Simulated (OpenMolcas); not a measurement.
# A workflow on VN2H6Cl2O (V(NH3)2OCl2)

Wanted: a series of 10 runs (ROHF/ANO-RCC-MB, CASSCF(5,7)/ANO-RCC-VDZP, CASPT2(5,7)/ANO-RCC-VDZP, PC-NEVPT2(5,7)/ANO-RCC-VDZP, MC-PDFT[tBLYP](5,7)/ANO-RCC-VDZP, SC-NEVPT2(5,7)/ANO-RCC-VDZP) of Cl2H6N2OV. 

The calculation is run with OpenMolcas 26.06.

## 1. The structure to begin with

The species is VN2H6Cl2O (12 atoms), meant as a doublet with charge 0. SMILES: `[NH3]->[V](<-[NH3])(=[O])([Cl])[Cl]`. The shape comes from GFN2-xTB, which is rough for such elements, and wasn't checked as a minimum.

Bond lengths: V1–N2 2.161 Å, V1–N6 2.161 Å, V1–O10 1.517 Å, V1–Cl11 2.124 Å, V1–Cl12 2.124 Å, N2–H3 1.020 Å, N2–H4 1.021 Å, N2–H5 1.021 Å, N6–H7 1.020 Å, N6–H8 1.021 Å, N6–H9 1.021 Å. Some angles: N2–V1–N6 173.6°, N2–V1–O10 93.2°, N2–V1–Cl11 88.2°, N2–V1–Cl12 88.3°, N6–V1–O10 93.2°, N6–V1–Cl11 88.2°, N6–V1–Cl12 88.4°, O10–V1–Cl11 122.4°, O10–V1–Cl12 122.7°, Cl11–V1–Cl12 114.9°.

## 2. A single-point energy at ROHF/ANO-RCC-MB (DKH2) (run 1)

Contents of step1.inp:

```
>>> EXPORT MOLCAS_PRINT=2
&gateway
xbas
V.ANO-RCC-MB
N.ANO-RCC-MB
H.ANO-RCC-MB
O.ANO-RCC-MB
Cl.ANO-RCC-MB
End of Basis
zmat
V1
N2 1 2.160692
H3 2 1.020033 1 108.7045
H4 2 1.021368 3 109.37679 1 119.94692
H5 2 1.02068 3 109.37629 4 119.74003
N6 1 2.161474 3 152.34 2 179.1419
H7 6 1.020386 1 108.8917 3 -3.96426
H8 6 1.020839 7 109.36671 1 120.13049
H9 6 1.020748 7 109.38958 8 119.70309
O10 1 1.517435 2 93.24863 3 175.12174
Cl11 1 2.124439 10 122.35702 6 -89.90081
Cl12 1 2.123771 10 122.73356 6 90.10436
End of ZMAT
&seward
relativistic=R02E00
&scf
uhf
spin=2
prorbitals=1 1
&rasscf
fileorb=$Project.UnaOrb
spin=2
nactel=1 0 0
inactive=42
ras2=1
outorbitals=Canonical
orblisting=Few
```

Started as:

```
$ export MOLCAS_MEM=1860
$ pymolcas step1.inp > step1.log
```

The log of the run:

```text
--- Start Module: gateway ---
[...]
--- Stop Module: gateway /rc=_RC_ALL_IS_WELL_ ---
[...]
      Basis functions           57
[...]
--- Start Module: scf ---
[...]
       Convergence after  35 Iterations
[...]
::    Total SCF energy                              -2057.2940894890
[...]
      Total spin, S                                     0.7598092916
[...]
--- Stop Module: scf /rc=_RC_ALL_IS_WELL_ ---
[...]
--- Start Module: rasscf ---
[...]
      Number of active orbitals                  1
[...]
      Spin quantum number                      0.5
[...]
      Active orbitals                            1
[...]
      Number of CSFs                             1
[...]
      Number of root(s) required                 1
[...]
      Convergence after 13 iterations
[...]
      printout of CI-coefficients larger than  0.05 for root  1
      energy=   -2057.277285
      conf/sym  1     Coeff  Weight
             1  u   1.00000 1.00000
      Natural orbitals and occupation numbers for root  1
      sym 1:   1.000000
      ************************************************************************************************************************
      *                                                    Final results                                                     *
[...]
::    RASSCF root number  1 Total energy:  -2057.27728503
[...]
      Total electronic charge=   85.000000
      Total            charge=   -0.000000
[...]
      Dipole Moment (debye):
      Origin of the operator (angstrom)=    0.3489    0.0275    0.0198
                   X= -1.1733E+00               Y= -9.6418E-02               Z= -6.6894E-02           Total=  1.1792E+00
      Quadrupole Moment (debye*angstrom):
[...]
--- Stop Module: rasscf /rc=_RC_ALL_IS_WELL_ ---
[...]
```

Run time: 15 s. Hardware: 1 thread of Arm Neoverse V2, shared host; peak memory 0.41 GiB.

## 3. The vertical excitations at CASSCF(5,7)/ANO-RCC-VDZP (DKH2, RICD fitting, 5 states averaged) (run 2)

Contents of step2.input:

```
* Cl2H6N2OV CASSCF

&GATEWAY
 XBAS
 V.ANO-RCC-MB
 N.ANO-RCC-MB
 H.ANO-RCC-MB
 O.ANO-RCC-MB
 Cl.ANO-RCC-MB
 End of Basis
 ZMAT
 V1
 N2 1 2.160692
 H3 2 1.020033 1 108.7045
 H4 2 1.021368 3 109.37679 1 119.94692
 H5 2 1.02068 3 109.37629 4 119.74003
 N6 1 2.161474 3 152.34 2 179.1419
 H7 6 1.020386 1 108.8917 3 -3.96426
 H8 6 1.020839 7 109.36671 1 120.13049
 H9 6 1.020748 7 109.38958 8 119.70309
 O10 1 1.517435 2 93.24863 3 175.12174
 Cl11 1 2.124439 10 122.35702 6 -89.90081
 Cl12 1 2.123771 10 122.73356 6 90.10436
 End of ZMAT

&SEWARD
 RELATIVISTIC
 R02E00

&RASSCF
 FILEORB
 $CurrDir/step1.RasOrb
 ALTER
 2
 1 35 41
 1 36 42
 SPIN
 2
 NACTEL
 5 0 0
 INACTIVE
 40
 RAS2
 7
 CIROOT
 5 5 1
 ORBLISTING
 Nothing
>>> COPY $Project.RunFile RUNFIL1
>>> COPY $Project.RasOrb INPORB

&GATEWAY
 XBAS
 V.ANO-RCC-VDZP
 N.ANO-RCC-VDZP
 H.ANO-RCC-VDZP
 O.ANO-RCC-VDZP
 Cl.ANO-RCC-VDZP
 End of Basis
 ZMAT
 V1
 N2 1 2.160692
 H3 2 1.020033 1 108.7045
 H4 2 1.021368 3 109.37679 1 119.94692
 H5 2 1.02068 3 109.37629 4 119.74003
 N6 1 2.161474 3 152.34 2 179.1419
 H7 6 1.020386 1 108.8917 3 -3.96426
 H8 6 1.020839 7 109.36671 1 120.13049
 H9 6 1.020748 7 109.38958 8 119.70309
 O10 1 1.517435 2 93.24863 3 175.12174
 Cl11 1 2.124439 10 122.35702 6 -89.90081
 Cl12 1 2.123771 10 122.73356 6 90.10436
 End of ZMAT
 RICD

&SEWARD
 RELATIVISTIC
 R02E00
>>> COPY $Project.RunFile RUNFIL2

&EXPBAS

&RASSCF
 FILEORB
 $Project.ExpOrb
 SPIN
 2
 NACTEL
 5 0 0
 INACTIVE
 40
 RAS2
 7
 CIROOT
 5 5 1
 ORBLISTING
 Few
 ORBAPPEAR
 Compact
```

Started as:

```
$ export MOLCAS_MEM=1860
$ pymolcas step2.input > step2.log
```

The log of the run, shortened:

```text
--- Start Module: gateway ---
[...]
--- Stop Module: gateway /rc=_RC_ALL_IS_WELL_ ---
[...]
      Basis functions           57
[...]
      Number of active orbitals                  7
[...]
      Spin quantum number                      0.5
[...]
      Active orbitals                            7
[...]
      Number of CSFs                           490
[...]
      Number of root(s) required                 5
[...]
      Convergence after 26 iterations
[...]
      Natural orbitals and occupation numbers for root  1
      sym 1:   1.911923   1.877284   0.998228   0.122365   0.000930   0.088012   0.001259
      Natural orbitals and occupation numbers for root  2
      sym 1:   1.913665   1.870523   0.003183   0.130881   0.995450   0.084444   0.001853
      Natural orbitals and occupation numbers for root  3
      sym 1:   1.867679   1.927670   0.036212   1.029992   0.014098   0.123776   0.000573
[...]
::    RASSCF root number  1 Total energy:  -2057.37846144
::    RASSCF root number  2 Total energy:  -2057.31181904
[...]
      Basis functions          142
[...]
      Convergence after 33 iterations
[...]
      Natural orbitals and occupation numbers for root  2
      sym 1:   1.917472   1.892450   0.001839   0.106252   0.997859   0.001601   0.082528
      Natural orbitals and occupation numbers for root  3
      sym 1:   1.914394   1.875291   0.016717   0.122444   0.009622   0.983627   0.077905
      Natural orbitals and occupation numbers for root  4
      sym 1:   1.882367   1.939385   0.024858   1.029298   0.004266   0.009551   0.110275
      Natural orbitals and occupation numbers for root  5
      sym 1:   1.907833   1.800735   0.123686   0.148666   0.026768   0.051178   0.941134
      ************************************************************************************************************************
      *                                                    Final results                                                     *
[...]
::    RASSCF root number  2 Total energy:  -2057.62669868
::    RASSCF root number  3 Total energy:  -2057.59407928
::    RASSCF root number  4 Total energy:  -2057.58291195
::    RASSCF root number  5 Total energy:  -2057.49976712
[...]
      Dipole Moment (debye):
      Origin of the operator (angstrom)=    0.3489    0.0275    0.0198
                   X= -1.3437E+00               Y= -1.1121E-01               Z= -7.7902E-02           Total=  1.3505E+00
      Quadrupole Moment (debye*angstrom):
[...]
```

It took 70 s on 1 thread of Arm Neoverse V2, shared host; peak memory 0.41 GiB.

The roots found:

```tsv
excited state	energy (eV)
1	1.614
2	2.502
3	2.806
4	5.068
```

Runs 3 to 9 aren't shown in full; the table further down has their settings and results.

## 4. The energy at SC-NEVPT2(5,7)/ANO-RCC-VDZP (DKH2, RICD fitting, pt2 variant SC-NEVPT2) (run 10)

Contents of step10.input:

```
>>> EXPORT MOLCAS_PRINT=2

&gateway
  xbas
  V.ANO-RCC-VDZP
  N.ANO-RCC-VDZP
  H.ANO-RCC-VDZP
  O.ANO-RCC-VDZP
  Cl.ANO-RCC-VDZP
  End of Basis
  zmat
  V1
  N2 1 2.160692
  H3 2 1.020033 1 108.7045
  H4 2 1.021368 3 109.37679 1 119.94692
  H5 2 1.02068 3 109.37629 4 119.74003
  N6 1 2.161474 3 152.34 2 179.1419
  H7 6 1.020386 1 108.8917 3 -3.96426
  H8 6 1.020839 7 109.36671 1 120.13049
  H9 6 1.020748 7 109.38958 8 119.70309
  O10 1 1.517435 2 93.24863 3 175.12174
  Cl11 1 2.124439 10 122.35702 6 -89.90081
  Cl12 1 2.123771 10 122.73356 6 90.10436
  End of ZMAT
  ricd

&seward
  relativistic=R02E00

&rasscf
  fileorb=$CurrDir/step2.RasOrb
  spin=2
  nactel=5 0 0
  inactive=40
  ras2=7
  orblisting=Few
  orbappear=Compact

&caspt2
  sc-nevpt2
```

Started as:

```
$ export MOLCAS_MEM=1860
$ pymolcas step10.input > step10.log
```

The log of the run:

```text
--- Start Module: gateway ---
[...]
--- Stop Module: gateway /rc=_RC_ALL_IS_WELL_ ---
[...]
      Basis functions          142
[...]
--- Start Module: rasscf ---
[...]
      Number of active orbitals                  7
[...]
      Spin quantum number                      0.5
[...]
      Active orbitals                            7
[...]
      Number of CSFs                           490
[...]
      Number of root(s) required                 1
[...]
      Convergence after 44 iterations
[...]
      printout of CI-coefficients larger than  0.05 for root  1
      energy=   -2057.709980
      conf/sym  1111111     Coeff  Weight
             1  22u0000   0.95390 0.90993
             5  2udu000   0.07035 0.00495
            15  20u2000   0.14137 0.01998
            29  u2d000u  -0.06112 0.00374
            50  udud00u  -0.05559 0.00309
            56  uudd00u   0.08623 0.00744
[...]
      Natural orbitals and occupation numbers for root  1
      sym 1:   1.917647   1.903856   1.000000   0.091030   0.004042   0.005266   0.078160
      ************************************************************************************************************************
      *                                                    Final results                                                     *
[...]
::    RASSCF root number  1 Total energy:  -2057.70998048
[...]
      Total electronic charge=   85.000000
      Total            charge=   -0.000000
[...]
      Dipole Moment (debye):
      Origin of the operator (angstrom)=    0.3489    0.0275    0.0198
                   X= -1.6087E+00               Y= -1.3152E-01               Z= -9.3109E-02           Total=  1.6168E+00
      Quadrupole Moment (debye*angstrom):
[...]
--- Stop Module: rasscf /rc=_RC_ALL_IS_WELL_ ---
[...]
--- Start Module: caspt2 ---
[...]
      E2 (Variational):          -1.1753601419
[...]
      E2 (Variational):          -1.1724749981
      Total energy:           -2058.8824554823
[...]
      Reference weight:           0.72738
[...]
::    SC-NEVPT2 Root  1     Total energy:  -2058.88245548
[...]
--- Stop Module: caspt2 /rc=_RC_ALL_IS_WELL_ ---
[...]
```

It took 69 s on 1 thread of Arm Neoverse V2, shared host; peak memory 0.21 GiB.

## 5. Overview of the runs

```tsv
run	level	integral approximation	task	partner	energy (Eh)	dipole moment (D) of the reference	wall time
1	ROHF/ANO-RCC-MB (DKH2)	none	energy	base	-2057.277285	1.18	15 s
2	CASSCF(5,7)/ANO-RCC-VDZP (DKH2, RICD fitting, 5 states averaged)	RICD	excited	base	-2057.686029	1.70	70 s
3	CASSCF(5,7)/ANO-RCC-VDZP (DKH2, RICD fitting, multiplet size 2, 5 states averaged)	RICD	magnetism	base	-2057.686032	–	28 s
4	CASPT2(5,7)/ANO-RCC-VDZP (DKH2, RICD fitting, ipea shift 0.25 Eh, multiplet size 2, pt2 variant MS, 5 states averaged)	RICD	magnetism	base	-2058.902074	–	76 s
5	PC-NEVPT2(5,7)/ANO-RCC-VDZP (DKH2, RICD fitting, pt2 variant QD-PC-NEVPT2, 5 states averaged)	RICD	excited	base	-2058.889331	1.70	52 s
6	MC-PDFT[tBLYP](5,7)/ANO-RCC-VDZP (DKH2, RICD fitting, 5 states averaged)	RICD	excited	base	-2061.224000	1.70	54 s
7	CASPT2(5,7)/ANO-RCC-VDZP (DKH2, RICD fitting, ipea shift 0.25 Eh, pt2 variant SS)	RICD	energy	other spin	not converged	–	3.8 min
8	SC-NEVPT2(5,7)/ANO-RCC-VDZP (DKH2, RICD fitting, pt2 variant SC-NEVPT2)	RICD	energy	other spin	not converged	–	3.8 min
9	CASPT2(5,7)/ANO-RCC-VDZP (DKH2, RICD fitting, ipea shift 0.25 Eh, pt2 variant SS)	RICD	energy	base	-2058.894463	1.62	73 s
10	SC-NEVPT2(5,7)/ANO-RCC-VDZP (DKH2, RICD fitting, pt2 variant SC-NEVPT2)	RICD	energy	base	-2058.882455	1.62	69 s
```

## 6. Outcome

| quantity | value |
| --- | --- |
| run 10, SC-NEVPT2(5,7)/ANO-RCC-VDZP: total energy | -2058.88246 Eh |
| run 10, SC-NEVPT2(5,7)/ANO-RCC-VDZP: dipole moment (CASSCF density) | 1.62 D |

In run 1 the basis is minimal, so the values are rough. All runs together took 15 min, the longest 3.8 min. 2 of the 10 runs did not end normally.
